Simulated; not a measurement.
# LaSe (rocksalt): exact exchange against the cheap answer

Aim: see how the gap and pressure of LaSe (rocksalt) move with the amount and range of exact exchange, and what each run costs.

Method: DFT at several levels, plane waves, PAW.

## 1. Starting point

The structure is cubic, space group Fm-3m (No. 225). Conventional cell: a = 6.048 Å, b = 6.048 Å, c = 6.048 Å, α = 90.00°, β = 90.00°, γ = 90.00°. Around La (site symmetry m-3m) lie 6 Se at 3.02 Å. Around Se (site symmetry m-3m) lie 6 La at 3.02 Å.

Structure file:

```xyz
2
Lattice="0.0000 3.0240 3.0240 3.0240 0.0000 3.0240 3.0240 3.0240 0.0000" Properties=species:S:1:pos:R:3 pbc="T T T"
La    3.0240    3.0240    3.0240
Se    0.0000    0.0000    0.0000
```

An earlier run on this cell at PBE gave 2.03 GPa at 27.653 Å³/atom (6×6×6 mesh), metallic.

All runs below keep this geometry.

Levels to run, all on a 6×6×6 mesh: PBE; HSE06 form (fraction 0.4); PBE0 form (fraction 0.3); CAM-B3LYP. Hardware: 4 threads of Intel Xeon Platinum 8175M at 2.50GHz (Skylake/Cascade Lake), shared host.

## 2. PBE

Input file input.yaml:

```yaml
crystal:
  lattice:
    - [0.0, 3.0240000793, 3.0240000793]
    - [3.0240000793, 0.0, 3.0240000793]
    - [3.0240000793, 3.0240000793, 0.0]
  atoms:
    - { symbol: La, position: [0.5, 0.5, 0.5] }
    - { symbol: Se, position: [0.0, 0.0, 0.0] }
basis:
  ecutwfc: 420
  ecutrho_ratio: 4
kpoints:
  mp_grid: { grid: [6, 6, 6] }
hamiltonian:
  xc: pbe
scf:
  occupations: { method: gaussian, width: 0.05 }
output:
  forces: true
  stress: true
  eigenvalues: true
  populations: true
  hubbard: { sites: [{ species: La, l: f }] }
  write_density: true
  write_potential: true
  elf: true
  volumetric_format: npy
```

Run with:

```console
$ dft run input.yaml --threads 4 --pin off --max-ram 6144MiB --backend cpu --events-out ev --progress --plain --runs-dir out
```

Log, shortened:

```text
Warning: RAYON_NUM_THREADS=4 ignored (pool sized by the plan → 4); use --threads N
La: projections on atomic orbitals take those of the free atom [Kr 4d10] 4f0 5s2 5p6 5d1 6s2, of charge +0.00 (hamiltonian.pseudopotentials.projection_atoms); the dataset's partial waves leave at most 1.9e-5 of an orbital's norm unspanned inside its sphere
[...]
Pseudopotentials: kind: paw
Pseudopotential: La, paw, valence charge 11, recommended cutoff 420 eV (normal), La.paw
Pseudopotential: Se, paw, valence charge 16, recommended cutoff 420 eV (normal), Se.paw
Functional definition: PBE
[...]
Crystal: 2 atoms, lattice volume = 55.306 Å³
[...]
  P = ⅓ Tr σ = 2.0300 GPa (20.300 kbar)
--- Band table (eV; the first three rows and the last of 16) ---
  k-point 0: bands = ["-36.1926", "-36.1926", "-36.1833", "-36.1833", "-36.1833", "-20.9635", "-4.5504", "-4.5504", "-4.5504", "-1.8799", "9.3290", "9.3290", "9.3290", "12.3999", "12.3999", "12.3999", "13.2994", "13.2994"]
[...]
--- Löwdin populations: 2 sites ---
  site symbol       q [e]
     0     La     10.8057
     1     Se     16.1447
  spilling = 0.001836 (of n_electrons = 27.000000)
--- Occupation matrices: 1 shell (Löwdin-built; ε = 2.00e-2, provisional) ---
  La0 f_4F: site group Oh (m-3m)
  La0 f_4F -      Tr n = 0.1257  λ = 0.011 0.011 0.011 0.015 0.026 0.026 0.026  [7× z3 0.14 (T1u 0.43) T1u(0.43)]
  Tr n, λ and their labels are of the run-group-symmetrised matrices; stabiliser: 96 of 96 elements of G0×{1,Θ} (closed), max defect 1.2e-16 at τ = 4.2e-3
```

It took 4.9 s on 4 threads of Intel Xeon Platinum 8175M at 2.50GHz (Skylake/Cascade Lake), shared host; peak memory 0.4 GiB.

In short: volume 27.653 Å³/atom, pressure 2.03 GPa, a metal on this mesh.

The maps below are laid out on this run's own conventional cell (a, b, c = 6.048, 6.048, 6.048 Å).

Density in a lattice plane of the grid's cell (edges 6.05 and 6.05 Å, at 0.000 of the third edge), which holds La and Se.

Ten even steps from '0' (0.07 e/Å³) to '9' (45.31 e/Å³):
```
420000000000000000000002
000000000000000000000000
000000000000000000000000
000000000000000000000000
000000000000000000000000
000000000000000000000000
000000000000000000000000
000000000000000000000000
000000000002420000000000
000000000015951000000000
000000000002420000000000
000000000000000000000000
000000000000000000000000
000000000000000000000000
000000000000000000000000
000000000000000000000000
000000000000000000000000
000000000000000000000000
420000000000000000000002
951000000000000000000015
```
Columns run along the first of these edges and rows up along the second, over one cell in 24 and 20 even steps from the bottom left corner. Atoms in the plane (fractional): La at (0.00, 0.50), La at (0.50, 0.00), Se at (0.00, 0.00), Se at (0.50, 0.50).

ELF in the same plane.

Ten even steps from '0' (0.02) to '9' (0.83):
```
347986127984148972168974
889985115999899961158998
999874102689998620147899
776642100134443100124567
111111011111111111011111
443100124667776542100134
998620147899999874102689
899951158998889985116999
148972168974347986127984
006983169962026996138960
148972168974347986127984
899961158998889985115999
998620147899999874102689
443100124567776642100134
111111011111111111011111
776542100134443100124667
999874102689998620147899
889985116999899951158998
347986127984148972168974
026996138960006983169962
```
Columns run along the first of these edges and rows up along the second, over one cell in 24 and 20 even steps from the bottom left corner. Atoms in the plane (fractional): La at (0.00, 0.50), La at (0.50, 0.00), Se at (0.00, 0.00), Se at (0.50, 0.50).

Both are smooth fields of the valence electrons: close to the nuclei they are not physical.

The highest ELF values outside the cores: 0.79 in the shell around Se, 0.9 Å from Se.

(Part 1 of 4 ends here.)
